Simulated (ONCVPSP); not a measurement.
**An ONCV potential for oxygen, from input to tests**

Task: generate the file, and judge it by its errors in other configurations, its logarithmic derivatives, its ghosts and its cutoff.

Method: ONCVPSP 4.0.1.1 (patched build), PBEsol, scalar-relativistic.

## 1. The design

Typed settings, in words:

```json
{"element": "oxygen (O, Z = 8)", "type": "optimised norm-conserving Vanderbilt (ONCV)", "frozen core": "[He]", "valence charge": "6", "reference configuration": "2s2 2p4", "partial waves": "2s: rc 0.85 bohr, ncon 4, nbas 7, qcut 7.3 1/bohr, 2 projectors, debl 3.3 Ha; 2p: rc 1.40 bohr, ncon 4, nbas 8, qcut 9.5 1/bohr, 2 projectors, debl 1.9 Ha; d scattering state at 0.26 Ha: rc 1.20 bohr, ncon 4, nbas 7, qcut 9.2 1/bohr, 2 projectors, debl 0.8 Ha", "local potential": "polynomial inside 0.55 bohr (lpopt 5, dvloc0 3 Ha)", "core correction": "Teter function fitted to the true core (icmod 2), fcfact 0.5"}
```

An earlier all-electron run gives the scale for the radii.

All-electron outer shells of the reference configuration (PBEsol, scalar-relativistic, ld1.x):

| shell | level (eV) | outermost node (bohr) | outermost maximum (bohr) |
| --- | --- | --- | --- |
| 1s | -512.77 | – | 0.13 |
| 2s | -23.81 | 0.28 | 0.87 |
| 2p | -8.97 | – | 0.82 |

## 2. Generating the potential

O.dat

```
# ATOM AND REFERENCE CONFIGURATION
# atsym  z   nc   nv     iexc    psfile
  O 8.00    1    2  -116133      upf
#
#   n    l    f
    1    0    2.00
    2    0    2.00
    2    1    4.00
#
# PSEUDOPOTENTIAL AND OPTIMIZATION
# lmax
    2
#
#   l,   rc,      ep,       ncon, nbas, qcut
    0    0.85    0.00    4    7    7.30
    1    1.40    0.00    4    8    9.50
    2    1.20    0.26    4    7    9.20
#
# LOCAL POTENTIAL
# lloc, lpopt,  rc(5),   dvloc0
    4    5    0.55    3.00
#
# VANDERBILT-KLEINMAN-BYLANDER PROJECTORs
# l, nproj, debl
    0    2    3.30
    1    2    1.90
    2    2    0.80
#
# MODEL CORE CHARGE
# icmod, fcfact, rcfact
    2    0.50    0.70
#
# LOG DERIVATIVE ANALYSIS
# epsh1, epsh2, depsh
   -2.00    5.00    0.02
#
# OUTPUT GRID
# rlmax, drl
    6.00    0.01
#
# TEST CONFIGURATIONS
# ncnf
    4
# nvcnf
#   n    l    f
    2
    2    0    2.00
    2    1    3.00
#
    2
    2    0    2.00
    2    1    2.00
#
    2
    2    0    2.00
    2    1    1.00
#
    2
    2    0    2.00
    2    1    0.00
#
```

Started as:

```bash
$ oncvpsp.x < O.dat > O.out
```

Output in O.out (without the consistency checks and plot data):

```text
ONCVPSP  (Optimized Norm-Conservinng Vanderbilt PSeudopotential)
scalar-relativistic version 4.0.1.1, modified

#   n    l    f        energy (Ha)
    1    0    2.00    -1.8844056E+01
    2    0    2.00    -8.7494968E-01
    2    1    4.00    -3.2979645E-01

Reference configufation results
  iterations    23
  all-electron total energy (Ha)   -7.47488464D+01

Begin loop to  construct optimized pseudo wave functions
and semi-local pseudopoentials for all angular momenta

   Wellstate for l =  0  n =  4
     eigenvalue =   2.4251
     asymptotic potential =   2.9251
     half-point radius =  2.9583

Calculating optimized projector #   1

 for l=   0

    Fraction of norm inside rc  0.320494
    Optimizing pswf for qcut=   7.31 a_B^-1,  ecut=  26.75 Ha
    Residual kinetic energy error=  6.73D-03 Ha

    Energy error per electron        Cutoff
         Ha          eV             Ha
         0.01000     0.27211       24.31
         0.00100     0.02721      109.28
         0.00010     0.00272      159.37
         0.00001     0.00027      186.36

Calculating optimized projector #   2

 for l=   0

    Fraction of norm inside rc  0.056622
    Optimizing pswf for qcut=   7.31 a_B^-1,  ecut=  26.75 Ha
    Residual kinetic energy error=  3.24D-03 Ha

    Energy error per electron        Cutoff
         Ha          eV             Ha
         0.01000     0.27211       20.05
         0.00100     0.02721       33.92
         0.00010     0.00272      122.80
         0.00001     0.00027      231.42

   Wellstate for l =  1  n =  4
     eigenvalue =   1.5702
     asymptotic potential =   2.0702
     half-point radius =  3.9801

Calculating optimized projector #   1

 for l=   1

    Fraction of norm inside rc  0.662103
    Optimizing pswf for qcut=   9.50 a_B^-1,  ecut=  45.14 Ha
    Residual kinetic energy error=  2.92D-06 Ha

    Energy error per electron        Cutoff
         Ha          eV             Ha
         0.01000     0.27211       24.87
         0.00100     0.02721       32.03
         0.00010     0.00272       37.81
         0.00001     0.00027       42.62

Calculating optimized projector #   2

 for l=   1

    Fraction of norm inside rc  0.083405
    Optimizing pswf for qcut=   9.50 a_B^-1,  ecut=  45.14 Ha
    Residual kinetic energy error=  8.14D-06 Ha

    Energy error per electron        Cutoff
         Ha          eV             Ha
         0.01000     0.27211       23.80
         0.00100     0.02721       32.32
         0.00010     0.00272       39.06
         0.00001     0.00027       44.65

   Wellstate for l =  2  n =  3
     eigenvalue =   0.2600
     asymptotic potential =   0.7600
     half-point radius =  8.7408

   Wellstate for l =  2  n =  4
     eigenvalue =   1.0600
     asymptotic potential =   1.5600
     half-point radius =  5.2739

Calculating optimized projector #   1

 for l=   2

    Fraction of norm inside rc  0.001305
    Optimizing pswf for qcut=   9.20 a_B^-1,  ecut=  42.28 Ha
    Residual kinetic energy error=  4.74D-08 Ha

    Energy error per electron        Cutoff
         Ha          eV             Ha
         0.01000     0.27211        0.87
         0.00100     0.02721        3.18
         0.00010     0.00272       10.06
         0.00001     0.00027       20.51

Calculating optimized projector #   2

 for l=   2

    Fraction of norm inside rc  0.024962
    Optimizing pswf for qcut=   9.20 a_B^-1,  ecut=  42.28 Ha
    Residual kinetic energy error=  1.43D-06 Ha

    Energy error per electron        Cutoff
         Ha          eV             Ha
         0.01000     0.27211        5.84
         0.00100     0.02721       14.72
         0.00010     0.00272       25.65
         0.00001     0.00027       35.45

Construct Vanderbilt / Kleinmman-Bylander projectors

B matrix Hermiticity error, ll=   0
   1   2   -1.8075E-04

  Orthonormal projector coefficients  1.6141E+01  5.0275E+00

B matrix Hermiticity error, ll=   1
   1   2   -7.8254E-05

  Orthonormal projector coefficients -2.3773E+00 -1.3620E+00

B matrix Hermiticity error, ll=   2
   1   2    5.2001E-07

  Orthonormal projector coefficients -5.5097E+00 -1.2984E+00

Model core correction analysis
  based on d2Exc/dn_idn_j

d2excae - all-electron derivatives

   -5.267672D-02   -4.559931D-02
   -4.560118D-02   -4.423572D-02

d2excps - pseudofunction derivatives with no core correction

   -5.215611D-02   -4.778840D-02
   -4.778951D-02   -4.579574D-02

rms 2nd derivative error    1.752541E-03

amplitude prefactor, scale prefactor
    8.9135    1.2354

d2excps - pseudofunction derivatives with core correction

   -5.125457D-02   -4.729287D-02
   -4.729385D-02   -4.540090D-02

rms 2nd derivative error    1.509421E-03

Pseudoatom total energy  -15.682908

Diagnostic tests using Vanderbilt-Kleinman-Bylander pseudopotentials
  1 or more projectors used as specified by nproj input data

   l    rcore       rmatch      e in        delta e   norm test  slope test

   0   0.8532584   0.8791652  -0.8749497  -0.0000182   1.0000511   1.0007844
   0   0.8532584   0.8791652   2.4250503   0.0000227   1.0002502   1.0002502

   1   1.4018870   1.4444513  -0.3297964  -0.0000034   1.0000366   1.0000477
   1   1.4018870   1.4444513   1.5702036   0.0000083   1.0001256   1.0001256

   2   1.2071562   1.2438081   0.2600000   0.0000095   1.0000468   1.0000468
   2   1.2071562   1.2438081   1.0600000   0.0000180   1.0000628   1.0000628

 Testing for bound ghosts
   n   l    E NL Schr. Eq   E Basis Diag.   E Cutoff

   1   0       -0.874968       -0.816630    256.20

   2   1       -0.329800       -0.323915    153.67

 Testing for highly-localized positive-energy ghosts
       l    <radius>/rc     E Basis Diag.   E Cutoff

Test configuration 0

   n   l     f        eae           eps        diff
   1   0  2.0000  -18.84405558
   2   0  2.0000   -0.87494968   -0.87496787   -1.82D-05
   2   1  4.0000   -0.32979645   -0.32979984   -3.40D-06

    Total energies and differences
      AE_ref= -7.47488464D+01  AE_tst= -7.47488464D+01  dif=  0.00D+00
      PS_ref= -1.56829082D+01  PS_tst= -1.56829082D+01  dif= -3.55D-15
      PSP excitation error=  3.55D-15

Test configuration 1

   n   l     f        eae           eps        diff
   1   0  2.0000  -19.53636641
   2   0  2.0000   -1.45099116   -1.45097981    1.13D-05
   2   1  3.0000   -0.89529505   -0.89336818    1.93D-03

    Total energies and differences
      AE_ref= -7.47488464D+01  AE_tst= -7.41476423D+01  dif=  6.01D-01
      PS_ref= -1.56829082D+01  PS_tst= -1.50823528D+01  dif=  6.01D-01
      PSP excitation error=  6.49D-04

Test configuration 2

   n   l     f        eae           eps        diff
   1   0  2.0000  -20.42356599
   2   0  2.0000   -2.13629191   -2.13382208    2.47D-03
   2   1  2.0000   -1.58428943   -1.57504811    9.24D-03

    Total energies and differences
      AE_ref= -7.47488464D+01  AE_tst= -7.29173588D+01  dif=  1.83D+00
      PS_ref= -1.56829082D+01  PS_tst= -1.38569812D+01  dif=  1.83D+00
      PSP excitation error=  5.56D-03

Test configuration 3

   n   l     f        eae           eps        diff
   1   0  2.0000  -21.48996181
   2   0  2.0000   -2.91170515   -2.90131819    1.04D-02
   2   1  1.0000   -2.37983204   -2.35301110    2.68D-02

    Total energies and differences
      AE_ref= -7.47488464D+01  AE_tst= -7.09436692D+01  dif=  3.81D+00
      PS_ref= -1.56829082D+01  PS_tst= -1.19001623D+01  dif=  3.78D+00
      PSP excitation error=  2.24D-02

Test configuration 4

   n   l     f        eae           eps        diff
   1   0  2.0000  -22.72444257
   2   0  2.0000   -3.76251126   -3.73406664    2.84D-02

    Total energies and differences
      AE_ref= -7.47488464D+01  AE_tst= -6.81270259D+01  dif=  6.62D+00
      PS_ref= -1.56829082D+01  PS_tst= -9.12586279D+00  dif=  6.56D+00
      PSP excitation error=  6.48D-02
```

It took 4.5 s on 1 thread of Neoverse-N1, shared host.

Partial waves on a coarse radial grid (AE all-electron, PS pseudo):

```csv
r (bohr),2p AE,2p PS,2s AE,2s PS
0.070,0.0566,0.0229,-0.3904,0.0687
0.140,0.1750,0.0888,-0.3878,0.1450
0.210,0.3093,0.1893,-0.2164,0.2306
0.280,0.4372,0.3127,0.0117,0.3224
0.350,0.5491,0.4452,0.2404,0.4182
0.420,0.6415,0.5732,0.4437,0.5193
0.490,0.7146,0.6857,0.6120,0.6267
0.560,0.7694,0.7751,0.7431,0.7346
0.630,0.8075,0.8380,0.8390,0.8299
0.700,0.8312,0.8748,0.9037,0.9003
0.770,0.8429,0.8891,0.9423,0.9418
0.840,0.8447,0.8856,0.9591,0.9590
0.910,0.8386,0.8701,0.9587,0.9587
0.980,0.8263,0.8473,0.9450,0.9450
1.050,0.8092,0.8212,0.9213,0.9212
1.120,0.7884,0.7940,0.8901,0.8900
1.190,0.7651,0.7670,0.8536,0.8536
1.260,0.7398,0.7402,0.8138,0.8138
1.330,0.7134,0.7134,0.7719,0.7719
1.400,0.6862,0.6861,0.7290,0.7290
1.470,0.6586,0.6586,0.6861,0.6860
1.540,0.6311,0.6310,0.6436,0.6436
1.610,0.6037,0.6037,0.6022,0.6021
1.680,0.5768,0.5768,0.5621,0.5620
1.750,0.5504,0.5504,0.5235,0.5235
1.820,0.5247,0.5247,0.4868,0.4868
```

Densities times 4π (e/bohr³); a dash where the program caps the true core:

```csv
r (bohr),pseudo valence,true core,model core
0.070,2.354,–,84.07
0.210,5.659,–,48.37
0.350,9.327,17.48,14.96
0.490,11.1,2.286,2.049
0.630,10.55,0.3098,0.05891
0.770,8.325,0.0432,0.001589
0.910,5.877,0.006182,0.0001747
1.050,3.987,0.0009009,8.552e-05
1.190,2.691,0.0001334,3.763e-07
1.330,1.825,2.001e-05,7.051e-06
1.470,1.239,3.075e-06,0
1.610,0.8422,4.931e-07,0
1.750,0.5747,1e-07,0
```

## 3. The configuration tests of the same run

Energies count from the reference configuration 2s2 2p4; the error is all-electron less pseudo.

| valence configuration | charge | ΔE all-electron (eV) | error AE − PS (meV) |
| --- | --- | --- | --- |
| 2s2 2p3 | +1 | 16.360 | +18 |
| 2s2 2p2 | +2 | 49.837 | +151 |
| 2s2 2p1 | +3 | 103.543 | +610 |
| 2s2 2p0 | +4 | 180.190 | +1763 |

## 4. Logarithmic derivatives

Taken from the files of the generation run. The phase is arctan(r·R′/R) of the radial function R, unwrapped, with energies in Ha. A pole is an energy at which the radial function vanishes at the test radius. The pseudo phase is shifted by a multiple of π to meet the all-electron one at the reference energy. Levels narrower than the energy grid can be missing from the poles. The last column is the largest difference on the grid between −0.5 and +0.5 Ha.

```tsv
channel	radius (bohr)	reference (Ha)	poles AE	poles PS	window around the reference with phases within 0.05 rad (Ha)	largest difference near zero (rad)
s	0.86	-0.87	none	none	the whole range	0.000
p	1.42	-0.33	0.65	0.65	the whole range	0.000
d	1.22	0.26	none	none	the whole range	0.000
```

Phases (rad) along the scan:

```csv
E (Ha),s AE,s PS,p AE,p PS
-1.98,-0.344,-0.344,0.890,0.890
-1.62,-0.499,-0.499,0.705,0.705
-1.26,-0.640,-0.640,0.366,0.366
-0.90,-0.764,-0.764,-0.219,-0.219
-0.54,-0.871,-0.871,-0.827,-0.827
-0.18,-0.963,-0.963,-1.195,-1.195
0.18,-1.040,-1.040,-1.403,-1.403
0.54,-1.107,-1.107,-1.537,-1.537
0.90,-1.165,-1.165,-1.640,-1.640
1.26,-1.214,-1.214,-1.731,-1.731
1.62,-1.258,-1.258,-1.824,-1.824
1.98,-1.296,-1.296,-1.935,-1.935
2.34,-1.330,-1.330,-2.085,-2.085
2.70,-1.360,-1.360,-2.316,-2.316
3.06,-1.387,-1.387,-2.698,-2.698
3.42,-1.412,-1.412,-3.245,-3.245
3.78,-1.435,-1.435,-3.740,-3.740
4.14,-1.456,-1.456,-4.050,-4.049
4.50,-1.475,-1.475,-4.233,-4.232
4.86,-1.493,-1.494,-4.349,-4.349
```

## 5. Plane-wave cutoff and ghosts

From the same output: the cutoffs (Ha) at which the residual kinetic energy of the hardest occupied pseudo-wave falls to 1 and 0.1 mHa per electron are 109 Ha and 159 Ha.

The program's own ghost test: no bound ghost flagged; no localised positive-energy state flagged.

Cutoff (Ha) at which the first wave of each channel reaches a given error (Ha per electron):

```csv
error,s,p,d
1.0e-02,24.3,24.9,0.9
3.2e-03,34.3,28.8,1.6
1.0e-03,109.3,32.0,3.2
3.2e-04,141.8,35.2,6.0
1.0e-04,159.4,37.8,10.1
3.2e-05,172.4,40.2,15.1
1.0e-05,186.4,42.6,20.5
```

## 6. What came out

| quantity | value |
| --- | --- |
| cutoffs for 1 and 0.1 mHa per electron, occupied waves | 109 Ha and 159 Ha |
| bound ghosts | none found |
| GHOST(+) flags | none at low energy |
| largest test error (AE − PS) | +1763 meV, for 2s2 2p0 |
| largest phase difference near zero energy, channels read | 0.000 rad |
| rms error of d²Exc/dn², without and with the model core | 1.75 and 1.51 mHa |

**Reading.** The worst unpolarised test, 2s2 2p0, is off by 1763 meV on 180.2 eV; by total energies transferability rates as poor. That test lies far up in energy; among those under 40 eV, nearer to bonding, the largest error is 18 meV. By its cutoff, 109 Ha for the looser tolerance, it is very hard. At the looser tolerance the 2s wave is the slowest; 2p needs 32 Ha. No bound ghost shows below the valence levels. Near zero energy the phases of the channels with partial waves agree within 0.001 rad. These are tests on the free atom; a crystal test is still owed.
